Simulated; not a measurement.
# interstitial C in Si: molecular dynamics

The plan is to see whether the interstitial stays in its void or moves on. The start is relaxed first. Runs: 140 steps of 1 fs at constant energy, with velocities drawn for 1200 K; 110 steps of 1 fs under a Langevin thermostat at 840 K. The host cell (diamond) has 16 atoms; the extra atom is the last.

Method: DFT PBE, plane waves, PAW, scalar-relativistic, collinear spin.

## Step 1: Starting point

The cell holds 17 atoms (CSi16): a = 7.679 Å, b = 7.679 Å, c = 7.679 Å, α = 60.00°, β = 60.00°, γ = 60.00°.

Coordinates:

```cif
data_structure
_symmetry_space_group_name_H-M 'P 1'
_symmetry_Int_Tables_number 1
_cell_length_a 7.6792
_cell_length_b 7.6792
_cell_length_c 7.6792
_cell_angle_alpha 60.000
_cell_angle_beta 60.000
_cell_angle_gamma 60.000
_cell_volume 320.21
loop_
_atom_site_label
_atom_site_type_symbol
_atom_site_fract_x
_atom_site_fract_y
_atom_site_fract_z
_atom_site_occupancy
Si1 Si 0.00000 0.00000 0.00000 1
Si2 Si 0.12500 0.12500 0.12500 1
Si3 Si 0.00000 0.00000 0.50000 1
Si4 Si 0.12500 0.12500 0.62500 1
Si5 Si 0.00000 0.50000 0.00000 1
Si6 Si 0.12500 0.62500 0.12500 1
Si7 Si 0.00000 0.50000 0.50000 1
Si8 Si 0.12500 0.62500 0.62500 1
Si9 Si 0.50000 0.00000 0.00000 1
Si10 Si 0.62500 0.12500 0.12500 1
Si11 Si 0.50000 0.00000 0.50000 1
Si12 Si 0.62500 0.12500 0.62500 1
Si13 Si 0.50000 0.50000 0.00000 1
Si14 Si 0.62500 0.62500 0.12500 1
Si15 Si 0.50000 0.50000 0.50000 1
Si16 Si 0.62500 0.62500 0.62500 1
C1 C 0.87683 0.86322 0.37890 1
```

## Step 2: Preparing the start

File input.yaml:

```yaml
accuracy: low
crystal:
  lattice:
    - [0.0, 5.43, 5.43]
    - [5.43, 0.0, 5.43]
    - [5.43, 5.43, 0.0]
  atoms:
    - { symbol: Si, position: [0.0, 0.0, 0.0] }
    - { symbol: Si, position: [0.125, 0.125, 0.125] }
    - { symbol: Si, position: [0.0, 0.0, 0.5] }
    - { symbol: Si, position: [0.125, 0.125, 0.625] }
    - { symbol: Si, position: [0.0, 0.5, 0.0] }
    - { symbol: Si, position: [0.125, 0.625, 0.125] }
    - { symbol: Si, position: [0.0, 0.5, 0.5] }
    - { symbol: Si, position: [0.125, 0.625, 0.625] }
    - { symbol: Si, position: [0.5, 0.0, 0.0] }
    - { symbol: Si, position: [0.625, 0.125, 0.125] }
    - { symbol: Si, position: [0.5, 0.0, 0.5] }
    - { symbol: Si, position: [0.625, 0.125, 0.625] }
    - { symbol: Si, position: [0.5, 0.5, 0.0] }
    - { symbol: Si, position: [0.625, 0.625, 0.125] }
    - { symbol: Si, position: [0.5, 0.5, 0.5] }
    - { symbol: Si, position: [0.625, 0.625, 0.625] }
    - { symbol: C, position: [0.8768331, 0.8632238, 0.3788983], spin: 1.0 }
magnetization:
  spin_polarized: true
basis:
  ecutwfc: 420.0
kpoints:
  mp_grid: { grid: [2, 2, 2] }
hamiltonian:
  xc: pbe
  pseudopotentials: { kind: paw, paw: { folder: soft_1 } }
scf:
  occupations: { method: fermi_dirac, width: 0.05 }
  lower_state_search: "off"
relax:
  f_tol: 0.08
  max_steps: 25
  adjacent_minimum: "off"
```

Run with:

```sh
$ dft run input.yaml --threads 1 --pin off --max-ram 3072MiB --backend cpu --events-out ev --progress --plain --runs-dir out
```

Output, shortened:

```text
Warning: RAYON_NUM_THREADS=1 ignored (pool sized by the plan → 1); use --threads N
[...]
Pseudopotentials: kind: paw
Pseudopotential: Si, paw, valence charge 4, recommended cutoff 420 eV (normal), <dir>
Pseudopotential: C, paw, valence charge 4, recommended cutoff 420 eV (normal), <dir>
Functional definition: PBE
[...]
Crystal: 17 atoms, lattice volume = 320.206 Å³
Basis set: ecut = 420 eV, 6231 PW (Γ), exchange–correlation on 108×108×108 points (8 copies of the dense FFT grid, shifted against one another)
Bands: 52, of which v1, the nominal top of the filled ones, is band 34 counted from 1 (33 counted from 0)
Symmetry: 1 space group operations
Space group: P1 (ITA 1), of the structure as read, at distance tolerance 6.8e-5 Å
Magnetic group: BNS 1.1 (UNI 1), of the structure as read, at distance tolerance 6.8e-5 Å
k-points: 8
[...]
WARN: the starting moments were not kept: the SCF closed with an absolute magnetisation of 6.4e-4 μB, where they sum to 1 μB in size (1 site). That is at most 0.1 of that sum. Measured as dr2_m measures the in/out step, that magnetisation stands 1.6e-8 eV from none, at or under the [...]
relax step   1: F+E_penalty+E_count = -10417.44425449 eV  Δ(F+E_penalty+E_count) = +0.000e0 eV  max|allowed force component| = 5.255e-1 eV/Å  Δτ_max = 0.0000 Å  (15 SCF iters, dr2 threshold 1.00e-4 eV, accepted)
[...]
relax step   4: F+E_penalty+E_count = -10417.66172276 eV  Δ(F+E_penalty+E_count) = -1.347e-2 eV  max|allowed force component| = 1.155e-1 eV/Å  Δτ_max = 0.0437 Å  (6 SCF iters, dr2 threshold 1.22e-5 eV, accepted)
[...]
relax step   5: F+E_penalty+E_count = -10417.67033079 eV  Δ(F+E_penalty+E_count) = -8.608e-3 eV  max|allowed force component| = 1.191e-1 eV/Å  Δτ_max = 0.0310 Å  (8 SCF iters, accepted)
```

## Step 3: More of the same log: start relaxed

The log, continued:

```text
preconditioner: auto → Resta (q_TF=auto, 2.107 Å⁻¹)  ε∞=5.5  [insulator: Δε(μ)=0.198 eV  Ē_g=8.066 eV  σ=0.050 eV  W_gap=0.75  n_scr=58 (ndim 8)  ℏωp=17.1 eV  f_vac=0.000  D(μ)=1.74/eV (n_scr^D=0)  ε∞_Penn≈5.5]
spin=Collinear: Resta preconditioning applied to the charge; magnetization (m = ρ↑ − ρ↓) channel mixes plain (no charge-response kernel on spin).
the starting moments were not kept: the SCF closed with an absolute magnetisation of 1.1e-5 μB, where they sum to 1 μB in size (1 site). That is at most 0.1 of that sum. Measured as dr2_m measures the in/out step, that magnetisation stands 1.6e-11 eV from none, at or under the dr2_threshold of 1.0e-7 eV: it is no larger than a step whose dr2_m would equal this threshold.
relax step   6: F+E_penalty+E_count = -10417.72259937 eV  Δ(F+E_penalty+E_count) = -5.227e-2 eV  max|allowed force component| = 3.528e-1 eV/Å  Δτ_max = 0.1960 Å  (11 SCF iters, accepted)
preconditioner: auto → Kerker (q_TF=auto, 2.107 Å⁻¹)  [metal: Δε(μ)=0.106 eV  Ē_g=8.089 eV  σ=0.050 eV  W_gap=0.43  n_scr=58 (ndim 8)  ℏωp=17.1 eV  f_vac=0.000  D(μ)=4.82/eV (n_scr^D=26)]
spin=Collinear: Kerker preconditioning applied to the charge; magnetization (m = ρ↑ − ρ↓) channel mixes plain (no charge-response kernel on spin).
the starting moments were not kept: the SCF closed with an absolute magnetisation of 3.8e-2 μB, where they sum to 1 μB in size (1 site). That is at most 0.1 of that sum.
relax step   7: F+E_penalty+E_count = -10417.92988277 eV  Δ(F+E_penalty+E_count) = -2.073e-1 eV  max|allowed force component| = 1.195e0 eV/Å  Δτ_max = 0.1948 Å  (11 SCF iters, dr2 threshold 1.00e-4 eV, accepted)
preconditioner: auto → Kerker (q_TF=auto, 2.107 Å⁻¹)  [metal: Δε(μ)=0.046 eV  Ē_g=8.132 eV  σ=0.050 eV  W_gap=0.22  n_scr=58 (ndim 8)  ℏωp=17.1 eV  f_vac=0.000  D(μ)=5.29/eV (n_scr^D=26)]
spin=Collinear: Kerker preconditioning applied to the charge; magnetization (m = ρ↑ − ρ↓) channel mixes plain (no charge-response kernel on spin).
the starting moments were not kept: the SCF closed with an absolute magnetisation of 1.1e-3 μB, where they sum to 1 μB in size (1 site). That is at most 0.1 of that sum. Measured as dr2_m measures the in/out step, that magnetisation stands 1.6e-7 eV from none, at or under the dr2_threshold of 1.0e-4 eV: it is no larger than a step whose dr2_m would equal this threshold.
relax step   8: F+E_penalty+E_count = -10418.20684724 eV  Δ(F+E_penalty+E_count) = -2.770e-1 eV  max|allowed force component| = 8.707e-1 eV/Å  Δτ_max = 0.1950 Å  (9 SCF iters, dr2 threshold 1.00e-4 eV, accepted)
preconditioner: auto → Kerker (q_TF=auto, 2.107 Å⁻¹)  [metal: Δε(μ)=0.080 eV  Ē_g=8.165 eV  σ=0.050 eV  W_gap=0.33  n_scr=58 (ndim 8)  ℏωp=17.1 eV  f_vac=0.000  D(μ)=4.18/eV (n_scr^D=14)]
spin=Collinear: Kerker preconditioning applied to the charge; magnetization (m = ρ↑ − ρ↓) channel mixes plain (no charge-response kernel on spin).
the starting moments were not kept: the SCF closed with an absolute magnetisation of 6.6e-4 μB, where they sum to 1 μB in size (1 site). That is at most 0.1 of that sum. Measured as dr2_m measures the in/out step, that magnetisation stands 5.0e-8 eV from none, at or under the dr2_threshold of 1.0e-4 eV: it is no larger than a step whose dr2_m would equal this threshold.
relax step   9: F+E_penalty+E_count = -10418.42845676 eV  Δ(F+E_penalty+E_count) = -2.216e-1 eV  max|allowed force component| = 1.323e0 eV/Å  Δτ_max = 0.1987 Å  (8 SCF iters, dr2 threshold 1.00e-4 eV, accepted)
preconditioner: auto → Resta (q_TF=auto, 2.107 Å⁻¹)  ε∞=5.4  [insulator: Δε(μ)=0.116 eV  Ē_g=8.188 eV  σ=0.050 eV  W_gap=0.51  n_scr=58 (ndim 8)  ℏωp=17.1 eV  f_vac=0.000  D(μ)=2.60/eV (n_scr^D=14)  ε∞_Penn≈5.4]
spin=Collinear: Resta preconditioning applied to the charge; magnetization (m = ρ↑ − ρ↓) channel mixes plain (no charge-response kernel on spin).
the starting moments were not kept: the SCF closed with an absolute magnetisation of 2.2e-4 μB, where they sum to 1 μB in size (1 site). That is at most 0.1 of that sum. Measured as dr2_m measures the in/out step, that magnetisation stands 2.7e-9 eV from none, at or under the dr2_threshold of 1.0e-4 eV: it is no larger than a step whose dr2_m would equal this threshold.
relax step  10: F+E_penalty+E_count = -10418.69082355 eV  Δ(F+E_penalty+E_count) = -2.624e-1 eV  max|allowed force component| = 6.232e-1 eV/Å  Δτ_max = 0.1931 Å  (7 SCF iters, dr2 threshold 1.00e-4 eV, accepted)
preconditioner: auto → Resta (q_TF=auto, 2.107 Å⁻¹)  ε∞=5.4  [insulator: Δε(μ)=0.286 eV  Ē_g=8.200 eV  σ=0.050 eV  W_gap=0.88  n_scr=58 (ndim 8)  ℏωp=17.1 eV  f_vac=0.000  D(μ)=0.78/eV (n_scr^D=0)  ε∞_Penn≈5.4]
spin=Collinear: Resta preconditioning applied to the charge; magnetization (m = ρ↑ − ρ↓) channel mixes plain (no charge-response kernel on spin).
the starting moments were not kept: the SCF closed with an absolute magnetisation of 2.8e-4 μB, where they sum to 1 μB in size (1 site). That is at most 0.1 of that sum. Measured as dr2_m measures the in/out step, that magnetisation stands 9.6e-9 eV from none, at or under the dr2_threshold of 8.6e-5 eV: it is no larger than a step whose dr2_m would equal this threshold.
relax step  11: F+E_penalty+E_count = -10418.87614410 eV  Δ(F+E_penalty+E_count) = -1.853e-1 eV  max|allowed force component| = 4.437e-1 eV/Å  Δτ_max = 0.2000 Å  (7 SCF iters, dr2 threshold 8.62e-5 eV, accepted)
preconditioner: auto → Resta (q_TF=auto, 2.107 Å⁻¹)  ε∞=5.4  [insulator: Δε(μ)=0.279 eV  Ē_g=8.173 eV  σ=0.050 eV  W_gap=0.61  n_scr=58 (ndim 8)  ℏωp=17.1 eV  f_vac=0.000  D(μ)=3.72/eV (n_scr^D=14)  ε∞_Penn≈5.4]
spin=Collinear: Resta preconditioning applied to the charge; magnetization (m = ρ↑ − ρ↓) channel mixes plain (no charge-response kernel on spin).
the starting moments were not kept: the SCF closed with an absolute magnetisation of 2.1e-4 μB, where they sum to 1 μB in size (1 site). That is at most 0.1 of that sum. Measured as dr2_m measures the in/out step, that magnetisation stands 6.8e-9 eV from none, at or under the dr2_threshold of 4.4e-5 eV: it is no larger than a step whose dr2_m would equal this threshold.
relax step  12: F+E_penalty+E_count = -10418.96836853 eV  Δ(F+E_penalty+E_count) = -9.222e-2 eV  max|allowed force component| = 3.389e-1 eV/Å  Δτ_max = 0.1983 Å  (10 SCF iters, dr2 threshold 4.37e-5 eV, accepted)
preconditioner: auto → Resta (q_TF=auto, 2.107 Å⁻¹)  ε∞=5.4  [insulator: Δε(μ)=0.350 eV  Ē_g=8.175 eV  σ=0.050 eV  W_gap=0.67  n_scr=58 (ndim 8)  ℏωp=17.1 eV  f_vac=0.000  D(μ)=3.79/eV (n_scr^D=14)  ε∞_Penn≈5.4]
spin=Collinear: Resta preconditioning applied to the charge; magnetization (m = ρ↑ − ρ↓) channel mixes plain (no charge-response kernel on spin).
the starting moments were not kept: the SCF closed with an absolute magnetisation of 2.3e-3 μB, where they sum to 1 μB in size (1 site). That is at most 0.1 of that sum. Measured as dr2_m measures the in/out step, that magnetisation stands 7.9e-7 eV from none, at or under the dr2_threshold of 5.8e-5 eV: it is no larger than a step whose dr2_m would equal this threshold.
relax step  13: F+E_penalty+E_count = -10419.00799076 eV  Δ(F+E_penalty+E_count) = -3.962e-2 eV  max|allowed force component| = 1.940e-1 eV/Å  Δτ_max = 0.1211 Å  (9 SCF iters, dr2 threshold 5.82e-5 eV, accepted)
preconditioner: auto → Resta (q_TF=auto, 2.107 Å⁻¹)  ε∞=5.4  [insulator: Δε(μ)=0.274 eV  Ē_g=8.160 eV  σ=0.050 eV  W_gap=0.51  n_scr=58 (ndim 8)  ℏωp=17.1 eV  f_vac=0.000  D(μ)=3.50/eV (n_scr^D=14)  ε∞_Penn≈5.4]
spin=Collinear: Resta preconditioning applied to the charge; magnetization (m = ρ↑ − ρ↓) channel mixes plain (no charge-response kernel on spin).
the starting moments were not kept: the SCF closed with an absolute magnetisation of 8.7e-4 μB, where they sum to 1 μB in size (1 site). That is at most 0.1 of that sum. Measured as dr2_m measures the in/out step, that magnetisation stands 1.0e-7 eV from none, at or under the dr2_threshold of 1.2e-5 eV: it is no larger than a step whose dr2_m would equal this threshold.
relax step  14: F+E_penalty+E_count = -10419.02206412 eV  Δ(F+E_penalty+E_count) = -1.407e-2 eV  max|allowed force component| = 9.091e-2 eV/Å  Δτ_max = 0.0719 Å  (10 SCF iters, dr2 threshold 1.23e-5 eV, accepted)
preconditioner: auto → Resta (q_TF=auto, 2.107 Å⁻¹)  ε∞=5.4  [insulator: Δε(μ)=0.204 eV  Ē_g=8.154 eV  σ=0.050 eV  W_gap=0.58  n_scr=58 (ndim 8)  ℏωp=17.1 eV  f_vac=0.000  D(μ)=3.80/eV (n_scr^D=14)  ε∞_Penn≈5.4]
spin=Collinear: Resta preconditioning applied to the charge; magnetization (m = ρ↑ − ρ↓) channel mixes plain (no charge-response kernel on spin).
the starting moments were not kept: the SCF closed with an absolute magnetisation of 6.9e-5 μB, where they sum to 1 μB in size (1 site). That is at most 0.1 of that sum. Measured as dr2_m measures the in/out step, that magnetisation stands 6.0e-10 eV from none, at or under the dr2_threshold of 1.0e-7 eV: it is no larger than a step whose dr2_m would equal this threshold.
relax step  15: F+E_penalty+E_count = -10419.02170838 eV  Δ(F+E_penalty+E_count) = +3.557e-4 eV  max|allowed force component| = 1.807e-1 eV/Å  Δτ_max = 0.1575 Å  (12 SCF iters, rejected (line search))
preconditioner: auto → Resta (q_TF=auto, 2.107 Å⁻¹)  ε∞=5.4  [insulator: Δε(μ)=0.269 eV  Ē_g=8.160 eV  σ=0.050 eV  W_gap=0.54  n_scr=58 (ndim 8)  ℏωp=17.1 eV  f_vac=0.000  D(μ)=3.58/eV (n_scr^D=14)  ε∞_Penn≈5.4]
spin=Collinear: Resta preconditioning applied to the charge; magnetization (m = ρ↑ − ρ↓) channel mixes plain (no charge-response kernel on spin).
the starting moments were not kept: the SCF closed with an absolute magnetisation of 2.5e-5 μB, where they sum to 1 μB in size (1 site). That is at most 0.1 of that sum. Measured as dr2_m measures the in/out step, that magnetisation stands 8.2e-11 eV from none, at or under the dr2_threshold of 1.0e-7 eV: it is no larger than a step whose dr2_m would equal this threshold.
relax step  16: F+E_penalty+E_count = -10419.02529575 eV  Δ(F+E_penalty+E_count) = -3.232e-3 eV  max|allowed force component| = 2.900e-2 eV/Å  Δτ_max = 0.0705 Å  (12 SCF iters, accepted)
Magnetization: 0.0000 μB (34.0000 up, 34.0000 down)
Absolute magnetization: 0.0000 μB (∫|ρ↑−ρ↓|, with the PAW one-centre terms)
Spin contamination: 0.0000 ħ² per cell (⟨S²⟩ above its minimum at these occupations)
Per-site moments (μB) at R_I (Å): [(2.1995083688418943e-8, 0.9663647968257915), (4.135675302007077e-8, 0.965782640655552), (4.8309241754750805e-8, 0.9674505822864717), (1.122736966477327e-7, 0.9683240296488166), (3.685930510770445e-8, 0.9647998224873255), (4.542512179275737e-7, 0.9499313498324435), (2.149912562173234e-7, 0.7550161839737337), (4.08449406282036e-7, 0.9506204896224151), (2.6187583253395096e-8, 0.9649265938931014), (4.5074335821352036e-7, 0.9504763063671067), (1.9973284234447437e-7, 0.7548613047444721), (4.079759071350678e-7, 0.9508248839238345), (6.097877977044562e-7, 0.9399287856304228), (1.6863688619082507e-7, 0.9636911951494952), (9.037432792029247e-7, 0.9413424453513272), (5.847489118826942e-8, 0.7275232577387524), (5.804312951438473e-6, 0.7275232577387524)]
Free energy (F): -10419.025296 eV
[...]
Harris-Foulkes:  -10419.025296 eV  (|F-HF|=1.64e-11)
Internal energy: -10418.996267 eV  (E = F + TS)
E sigma→0 (E₀):  -10419.010781 eV
Entropy (-TS):   -0.029029 eV (-1.708 meV/atom)
Fermi energy:    6.859204 eV
--- Per-component energies (eV) ---
  E_band       = 87.549273
  E_kinetic    = 746.591288
  E_local      = -557.651388  (includes V_loc(G=0)·N_el)
  E_nonlocal   = 389.752320
  E_hartree    = 183.471754
  E_xc         = -952.288750
  E_vxc        = -824.502085  (∫ρ·V_xc dr)
  E_paw        = -8285.649957  (= ΣΔE_a)
  E_vpaw       = -33.584979  (= ΣTr[D̂ρ^β])
  E_aug_tail   = 0.000617  (compensation charges beyond the density's cutoff)
  E_ewald      = -1943.222151
  E_smearing   = -0.029029  (= −TS)
  E_closure    = 0.000000  (closes the sum)
  Σ components = -10419.025296   (vs F -10419.025296, Δ=0.00e0)
--- Forces (eV/Å), atoms counted from 1 ---
  atom   1  Si     0.00260477    -0.00604328     0.00836813
  atom   2  Si     0.00542862     0.01494476    -0.00525674
  atom   3  Si     0.01127953    -0.00200524    -0.01019859
  atom   4  Si    -0.00051226     0.01811914    -0.02087674
  atom   5  Si    -0.00166834    -0.00734977    -0.00594939
  atom   6  Si    -0.01687514    -0.01181693    -0.00676043
  atom   7  Si     0.00553447    -0.01820304     0.02899933
  atom   8  Si     0.00408357     0.00456955     0.00899807
  atom   9  Si    -0.00756716    -0.00386263     0.02890887
  atom  10  Si     0.01613527    -0.00335601    -0.01593066
  atom  11  Si    -0.01723117    -0.00088424    -0.01258839
  atom  12  Si    -0.01374809    -0.01170326     0.00334379
  atom  13  Si    -0.00875855     0.01414916     0.01316942
  atom  14  Si     0.01781201    -0.01292954    -0.01480315
  atom  15  Si    -0.00150709     0.01140587    -0.00510422
  atom  16  Si    -0.00061836     0.00027716     0.00869007
  atom  17  C      0.00560767     0.01468832    -0.00300864
  max |Σ_I F_I| component: 7.30e-7 eV/Å
--- Relaxed structure (16 steps of the walk, 15 accepted, 0 SCFs on fresh bases) ---
  F+E_penalty+E_count = -10419.02529575 eV   max|allowed force component| = 2.900e-2 eV/Å
  atoms:
    - { symbol: Si, position: [0.0222515151752424, 0.020806147517619746, -0.027553090820927616] }
    - { symbol: Si, position: [0.13856097738733297, 0.13792481071739798, 0.11281081316433003] }
    - { symbol: Si, position: [0.021921074853216052, 0.020671491934104905, 0.48681733598428895] }
    - { symbol: Si, position: [0.153294280713275, 0.1523917712631343, 0.5978351311646997] }
    - { symbol: Si, position: [0.018085461308415818, 0.5113298984985268, -0.010360149113812778] }
    - { symbol: Si, position: [0.1331463816963055, 0.6475387168664866, 0.11168952284645423] }
    - { symbol: Si, position: [-0.0028502687374836744, 0.545929096245567, 0.4795047059594469] }
    - { symbol: Si, position: [0.1274018451811103, 0.647204423778256, 0.6161110476076797] }
    - { symbol: Si, position: [0.5119455116704993, 0.015009501410470083, -0.009105099232293967] }
    - { symbol: Si, position: [0.6489512346598871, 0.13237973592481728, 0.10985357522095235] }
    - { symbol: Si, position: [0.5473738974038477, -0.001014355558025204, 0.4778726774826588] }
    - { symbol: Si, position: [0.6483379743684923, 0.12684086358760094, 0.6172338542303908] }
    - { symbol: Si, position: [0.49760175198980167, 0.4968159228865559, 0.031980761814225045] }
    - { symbol: Si, position: [0.6451271599291609, 0.6420589569642737, 0.10852402410868611] }
    - { symbol: Si, position: [0.4895700378821699, 0.48880385397020054, 0.47482644742104846] }
    - { symbol: Si, position: [0.5568653106836411, 0.5582715510244719, 0.6874402630514742] }
    - { symbol: C, position: [0.7192489538350864, 0.7202614129685425, 0.5134164791107002] }
```

Run time: 5.2 min. Hardware: 1 thread of Arm Neoverse V1, shared host; peak memory 0.66 GiB.

The steps of the relaxation:

```tsv
step	energy from step 1 (eV/cell)	largest force component (eV/Å)
1	0.0000	0.5255
2	-0.1148	0.3331
3	-0.2040	0.1919
4	-0.2175	0.1155
5	-0.2261	0.1191
6	-0.2783	0.3528
7	-0.4856	1.1953
8	-0.7626	0.8707
9	-0.9842	1.3228
10	-1.2466	0.6232
11	-1.4319	0.4437
12	-1.5241	0.3389
13	-1.5637	0.1940
14	-1.5778	0.0909
15x	-1.5775	0.1807
16	-1.5810	0.0290
```

Step 1 is the start. 1 step was tried and not accepted (marked x).

Largest move: C17, 1.64 Å.

(Continued in part 2 of 3.)
